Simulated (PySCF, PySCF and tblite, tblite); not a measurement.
# C6H6N2O2: telling isomers apart by computed NMR, part 2 of 3

PySCF and tblite. Atoms count from 0. Earlier steps stand in the parts before.

## 5. GFN2-xTB relaxation, isomer B, conformer 1

What the job is given:

```
{"job": {"xc": "GFN2-xTB", "basis": "xTB", "kind": "relax"}, "charge": 0, "multiplicity": 1}
C      3.015600     0.249500    -0.250400
C      1.560300     0.380600     0.134100
O      1.168100     1.046200     1.083300
O      0.795100    -0.387900    -0.730900
C     -0.584700    -0.385100    -0.487900
C     -1.334500     0.783300    -0.523700
C     -2.690900     0.668300    -0.338900
N     -3.298300    -0.520500    -0.153000
N     -2.560100    -1.673700    -0.154700
C     -1.234400    -1.592900    -0.320700
H      3.142300     0.614900    -1.272200
H      3.322400    -0.792600    -0.163200
H      3.613900     0.861700     0.433000
H     -0.869400     1.754000    -0.671300
H     -3.348800     1.538400    -0.323700
H     -0.704200    -2.535400    -0.310000
```

Standard output:

```text
step      E/eV     max force
  0    -812.00810    2.843
  1    -812.22762    2.273
  2    -812.26062    1.265
  3    -812.28481    0.328
  4    -812.29168    0.253
  5    -812.29725    0.300
  6    -812.30079    0.147
  7    -812.30234    0.111
  8    -812.30304    0.077
  9    -812.30347    0.072
 10    -812.30388    0.060
 11    -812.30425    0.058
 12    -812.30457    0.060
 13    -812.30490    0.064
 14    -812.30536    0.057
 15    -812.30608    0.079
 16    -812.30719    0.105
 17    -812.30865    0.115
 18    -812.31034    0.116
 19    -812.31215    0.110
 20    -812.31416    0.108
 21    -812.31664    0.116
 22    -812.31905    0.125
 23    -812.32076    0.118
 24    -812.32063    0.375
 25    -812.32312    0.102
 26    -812.32430    0.136
 27    -812.32650    0.192
 28    -812.32741    0.134
 29    -812.32803    0.072
 30    -812.32836    0.055
 31    -812.32867    0.058
 32    -812.32893    0.067
 33    -812.32916    0.039
 34    -812.32916    0.039
 35    -812.32927    0.030
 36    -812.32953    0.066
 37    -812.32962    0.048
 38    -812.32975    0.054
 39    -812.33012    0.035
 40    -812.33023    0.033
 41    -812.33048    0.045
 42    -812.33063    0.048
 43    -812.33073    0.027
 44    -812.33082    0.023
 45    -812.33091    0.034
 46    -812.33100    0.038
 47    -812.33108    0.026
 48    -812.33117    0.030
 49    -812.33128    0.047
 50    -812.33140    0.047
 51    -812.33151    0.030
 52    -812.33160    0.026
 53    -812.33167    0.026
 54    -812.33175    0.033
 55    -812.33185    0.030
 56    -812.33196    0.028
 57    -812.33208    0.027
 58    -812.33221    0.037
 59    -812.33234    0.033
 60    -812.33248    0.032
 61    -812.33263    0.031
 62    -812.33277    0.032
 63    -812.33288    0.030
 64    -812.33297    0.018
 65    -812.33304    0.026
 66    -812.33311    0.028
 67    -812.33317    0.022
 68    -812.33323    0.019
 69    -812.33329    0.020
 70    -812.33336    0.034
 71    -812.33346    0.046
 72    -812.33359    0.047
 73    -812.33375    0.035
 74    -812.33392    0.034
 75    -812.33407    0.030
 76    -812.33419    0.024
 77    -812.33426    0.026
 78    -812.33433    0.026
 79    -812.33442    0.028
 80    -812.33451    0.029
 81    -812.33461    0.048
 82    -812.33472    0.035
 83    -812.33484    0.032
 84    -812.33499    0.023
 85    -812.33508    0.019
 86    -812.33514    0.020
 87    -812.33518    0.017
 88    -812.33523    0.016
 89    -812.33527    0.016
 90    -812.33529    0.028
 91    -812.33531    0.015
 92    -812.33532    0.010
 93    -812.33535    0.010
 94    -812.33537    0.011
 95    -812.33540    0.014
 96    -812.33544    0.015
 97    -812.33547    0.019
 98    -812.33551    0.017
 99    -812.33556    0.018
100    -812.33560    0.016
101    -812.33565    0.014
102    -812.33568    0.016
103    -812.33572    0.015
104    -812.33575    0.015
105    -812.33578    0.046
106    -812.33583    0.027
107    -812.33587    0.013
108    -812.33592    0.020
109    -812.33596    0.024
110    -812.33604    0.022
111    -812.33613    0.022
112    -812.33623    0.037
113    -812.33627    0.061
114    -812.33632    0.033
115    -812.33635    0.008
116    -812.33636    0.007
117    -812.33637    0.008
118    -812.33637    0.006
119    -812.33637    0.003
```

The energy fell by 0.328 eV, and the atoms moved 0.36 Å (root mean square).

GFN2-xTB relaxation, isomer B, conformer 2:

What the job is given:

```
{"job": {"xc": "GFN2-xTB", "basis": "xTB", "kind": "relax"}, "charge": 0, "multiplicity": 1}
C      3.058400     0.039200    -0.264900
C      1.691300    -0.480800     0.097700
O      1.510700    -1.518600     0.739600
O      0.724100     0.398600    -0.380300
C     -0.632600     0.093000    -0.155800
C     -1.474800     1.167000     0.095600
C     -2.814100     0.905300     0.249100
N     -3.322200    -0.335700     0.149600
N     -2.496100    -1.392800    -0.127300
C     -1.182400    -1.170600    -0.276300
H      3.128600     0.118700    -1.352600
H      3.814300    -0.652800     0.095000
H      3.204900     1.016700     0.216400
H     -1.085400     2.177500     0.176500
H     -3.537100     1.693600     0.467500
H     -0.595100    -2.049400    -0.498400
```

Standard output:

```text
step      E/eV     max force
  0    -811.97783    3.106
  1    -812.20603    3.120
  2    -812.25908    1.214
  3    -812.28498    0.364
  4    -812.29223    0.266
  5    -812.29778    0.329
  6    -812.30161    0.161
  7    -812.30299    0.085
  8    -812.30355    0.055
  9    -812.30390    0.060
 10    -812.30424    0.050
 11    -812.30448    0.036
 12    -812.30448    0.036
 13    -812.30458    0.026
 14    -812.30475    0.026
 15    -812.30480    0.027
 16    -812.30496    0.032
 17    -812.30509    0.052
 18    -812.30519    0.028
 19    -812.30528    0.027
 20    -812.30538    0.024
 21    -812.30545    0.021
 22    -812.30550    0.019
 23    -812.30555    0.017
 24    -812.30561    0.023
 25    -812.30568    0.027
 26    -812.30576    0.023
 27    -812.30586    0.021
 28    -812.30599    0.032
 29    -812.30620    0.051
 30    -812.30647    0.061
 31    -812.30672    0.050
 32    -812.30691    0.033
 33    -812.30705    0.029
 34    -812.30717    0.035
 35    -812.30733    0.039
 36    -812.30750    0.036
 37    -812.30767    0.032
 38    -812.30780    0.026
 39    -812.30788    0.019
 40    -812.30792    0.019
 41    -812.30796    0.017
 42    -812.30799    0.018
 43    -812.30802    0.014
 44    -812.30804    0.010
 45    -812.30805    0.008
 46    -812.30806    0.010
 47    -812.30808    0.010
 48    -812.30810    0.015
 49    -812.30813    0.019
 50    -812.30817    0.017
 51    -812.30821    0.018
 52    -812.30825    0.021
 53    -812.30830    0.021
 54    -812.30835    0.018
 55    -812.30839    0.016
 56    -812.30842    0.015
 57    -812.30846    0.014
 58    -812.30849    0.018
 59    -812.30853    0.022
 60    -812.30857    0.016
 61    -812.30860    0.011
 62    -812.30862    0.012
 63    -812.30864    0.016
 64    -812.30868    0.019
 65    -812.30873    0.019
 66    -812.30878    0.019
 67    -812.30883    0.025
 68    -812.30887    0.014
 69    -812.30890    0.014
 70    -812.30893    0.016
 71    -812.30897    0.016
 72    -812.30900    0.013
 73    -812.30903    0.012
 74    -812.30906    0.015
 75    -812.30910    0.018
 76    -812.30913    0.016
 77    -812.30916    0.014
 78    -812.30919    0.018
 79    -812.30923    0.019
 80    -812.30929    0.023
 81    -812.30936    0.022
 82    -812.30942    0.043
 83    -812.30944    0.047
 84    -812.30950    0.015
 85    -812.30953    0.023
 86    -812.30956    0.021
 87    -812.30957    0.013
 88    -812.30958    0.007
 89    -812.30958    0.005
 90    -812.30958    0.004
```

Relaxing gained 0.332 eV and moved the atoms by 0.14 Å on average (rms).

## 6. Shieldings, isomer B, conformer 1: PBE0/pcSseg-1

What the job is given:

```
{"job": {"xc": "PBE0", "basis": "pcSseg-1", "kind": "nmr", "pop": false}, "charge": 0, "multiplicity": 1}
C      3.042466     0.170549    -0.220091
C      1.613612     0.598602    -0.041139
O      1.249955     1.686479     0.303471
O      0.792218    -0.436947    -0.334180
C     -0.579327    -0.365737    -0.319893
C     -1.358453     0.776058    -0.244393
C     -2.739552     0.575880    -0.269758
N     -3.303459    -0.609644    -0.361250
N     -2.566901    -1.678216    -0.437433
C     -1.257705    -1.591924    -0.420145
H      3.332815     0.360521    -1.252467
H      3.150372    -0.890853    -0.018819
H      3.681967     0.757103     0.432759
H     -0.936135     1.763559    -0.165002
H     -3.420198     1.413330    -0.214008
H     -0.709274    -2.519817    -0.487828
```

Standard output:

```text
coarse grid: 14536 points
cycle   1  E = -491.3233003987  dE =  2.072e+00  |g| = 9.015e-01  |ddm| = 3.954e+00
cycle   2  E = -490.9600001944  dE =  3.633e-01  |g| = 1.653e+00  |ddm| = 1.838e+00
cycle   3  E = -491.4646509022  dE = -5.047e-01  |g| = 2.836e-01  |ddm| = 1.318e+00
cycle   4  E = -491.4782847443  dE = -1.363e-02  |g| = 1.010e-01  |ddm| = 2.535e-01
cycle   5  E = -491.4799250951  dE = -1.640e-03  |g| = 2.476e-02  |ddm| = 7.779e-02
cycle   6  E = -491.4800414976  dE = -1.164e-04  |g| = 8.348e-03  |ddm| = 2.223e-02
cycle   7  E = -491.4800566448  dE = -1.515e-05  |g| = 2.864e-03  |ddm| = 8.632e-03
cycle   8  E = -491.4800585222  dE = -1.877e-06  |g| = 7.571e-04  |ddm| = 2.879e-03
final grid: 143880 points
cycle   9  E = -491.5571512617  dE = -3.174e-05  |g| = 1.298e-02  |ddm| = 4.683e-02
cycle  10  E = -491.5571090764  dE =  4.219e-05  |g| = 2.012e-02  |ddm| = 2.245e-02
cycle  11  E = -491.5571820827  dE = -7.301e-05  |g| = 2.128e-03  |ddm| = 1.373e-02
cycle  12  E = -491.5571829221  dE = -8.394e-07  |g| = 5.690e-04  |ddm| = 1.748e-03
cycle  13  E = -491.5571829774  dE = -5.527e-08  |g| = 1.503e-04  |ddm| = 5.021e-04
cycle  14  E = -491.5571829815  dE = -4.145e-09  |g| = 5.453e-05  |ddm| = 1.602e-04
cycle  15  E = -491.5571829821  dE = -5.699e-10  |g| = 2.414e-05  |ddm| = 6.494e-05
converged SCF energy = -491.5571829821

GIAO shielding tensors (ppm)
atom      isotropic    diamagn.    paramagn.     s11        s22        s33       span
  0 C      162.061     249.877     -87.817    138.713    154.589    192.880     54.167
  1 C       11.315     250.044    -238.729    -98.501     62.195     70.251    168.752
  2 O     -132.114     404.947    -537.061   -443.158   -233.035    279.852    723.009
  3 O       95.763     406.318    -310.555    -57.578    124.855    220.011    277.588
  4 C       29.720     255.826    -226.107    -69.621     37.175    121.606    191.227
  5 C       67.772     256.752    -188.980    -26.357     51.733    177.941    204.298
  6 C       31.023     250.593    -219.570    -96.423     43.089    146.403    242.826
  7 N     -192.250     320.430    -512.680   -636.100   -196.459    255.808    891.907
  8 N     -202.831     319.978    -522.809   -641.080   -208.087    240.673    881.753
  9 C       39.746     249.359    -209.613    -72.463     50.410    141.291    213.753
 10 H       29.073      27.347       1.726     26.465     27.014     33.741      7.276
 11 H       29.337      29.581      -0.245     24.866     29.193     33.952      9.086
 12 H       29.542      26.972       2.569     25.639     27.943     35.043      9.404
 13 H       22.972      34.249     -11.277     16.882     22.827     29.208     12.326
 14 H       22.172      28.367      -6.195     19.148     19.597     27.770      8.622
 15 H       22.384      30.679      -8.295     18.692     19.599     28.860     10.168
```

Run time: 26 s. Hardware: 1 thread of AMD EPYC 7B13, shared host.

In short: HOMO -6.79 eV, LUMO -1.57 eV; dipole 4.51 D.

## 7. Shieldings, isomer B, conformer 2: PBE0/pcSseg-1

What the job is given:

```
{"job": {"xc": "PBE0", "basis": "pcSseg-1", "kind": "nmr", "pop": false}, "charge": 0, "multiplicity": 1}
C      3.048128     0.065685    -0.261416
C      1.710513    -0.553830     0.027159
O      1.521217    -1.676859     0.393873
O      0.736354     0.364960    -0.182191
C     -0.606537     0.092160    -0.066176
C     -1.453620     1.177636     0.111007
C     -2.814321     0.903871     0.186250
N     -3.303922    -0.317528     0.091288
N     -2.510673    -1.326385    -0.082040
C     -1.204765    -1.170080    -0.161948
H      3.155754     0.185275    -1.337966
H      3.836002    -0.581623     0.110460
H      3.111658     1.048654     0.197232
H     -1.059996     2.179115     0.182793
H     -3.540883     1.691299     0.326267
H     -0.632506    -2.073407    -0.303124
```

Standard output:

```text
coarse grid: 14536 points
cycle   1  E = -491.3204137316  dE =  2.074e+00  |g| = 9.055e-01  |ddm| = 3.950e+00
cycle   2  E = -490.9510157314  dE =  3.694e-01  |g| = 1.665e+00  |ddm| = 1.846e+00
cycle   3  E = -491.4633937144  dE = -5.124e-01  |g| = 2.853e-01  |ddm| = 1.323e+00
cycle   4  E = -491.4770957225  dE = -1.370e-02  |g| = 1.019e-01  |ddm| = 2.515e-01
cycle   5  E = -491.4787998896  dE = -1.704e-03  |g| = 2.466e-02  |ddm| = 8.727e-02
cycle   6  E = -491.4789165820  dE = -1.167e-04  |g| = 8.926e-03  |ddm| = 2.561e-02
cycle   7  E = -491.4789326325  dE = -1.605e-05  |g| = 3.566e-03  |ddm| = 9.858e-03
cycle   8  E = -491.4789354997  dE = -2.867e-06  |g| = 7.694e-04  |ddm| = 3.790e-03
final grid: 143880 points
cycle   9  E = -491.5558461139  dE = -2.837e-05  |g| = 1.304e-02  |ddm| = 4.008e-02
cycle  10  E = -491.5558039226  dE =  4.219e-05  |g| = 2.022e-02  |ddm| = 2.224e-02
cycle  11  E = -491.5558772581  dE = -7.334e-05  |g| = 2.157e-03  |ddm| = 1.339e-02
cycle  12  E = -491.5558781048  dE = -8.468e-07  |g| = 5.530e-04  |ddm| = 1.705e-03
cycle  13  E = -491.5558781563  dE = -5.150e-08  |g| = 1.478e-04  |ddm| = 4.706e-04
cycle  14  E = -491.5558781601  dE = -3.746e-09  |g| = 5.599e-05  |ddm| = 1.524e-04
cycle  15  E = -491.5558781607  dE = -6.115e-10  |g| = 2.500e-05  |ddm| = 7.467e-05
converged SCF energy = -491.5558781607

GIAO shielding tensors (ppm)
atom      isotropic    diamagn.    paramagn.     s11        s22        s33       span
  0 C      162.400     249.549     -87.149    139.329    154.812    193.058     53.729
  1 C       13.543     249.611    -236.069    -99.996     64.466     76.158    176.154
  2 O     -131.060     403.714    -534.774   -440.428   -230.018    277.268    717.696
  3 O       97.531     406.945    -309.414    -65.311    154.149    203.756    269.067
  4 C       29.958     255.430    -225.472    -68.736     36.414    122.196    190.933
  5 C       67.744     255.181    -187.437    -30.562     60.855    172.938    203.500
  6 C       31.105     249.986    -218.881    -95.382     44.792    143.906    239.289
  7 N     -195.179     321.274    -516.452   -646.145   -197.374    257.983    904.128
  8 N     -208.978     321.021    -529.999   -660.345   -209.539    242.949    903.294
  9 C       38.644     251.378    -212.733    -69.406     37.243    148.097    217.503
 10 H       29.165      28.225       0.941     26.191     27.618     33.687      7.496
 11 H       29.595      26.637       2.958     25.494     28.044     35.248      9.754
 12 H       29.272      29.332      -0.060     25.035     28.922     33.860      8.826
 13 H       24.688      33.042      -8.354     21.168     23.132     29.765      8.597
 14 H       22.094      27.932      -5.838     19.041     19.508     27.731      8.690
 15 H       21.067      32.061     -10.994     15.953     18.553     28.697     12.743
```

Wall time 26 s (1 thread of AMD EPYC 7B13, shared host); peak memory 0.95 GiB.

In short: HOMO -6.77 eV, LUMO -1.57 eV; dipole 5.73 D.

[end of part 2 of 3]
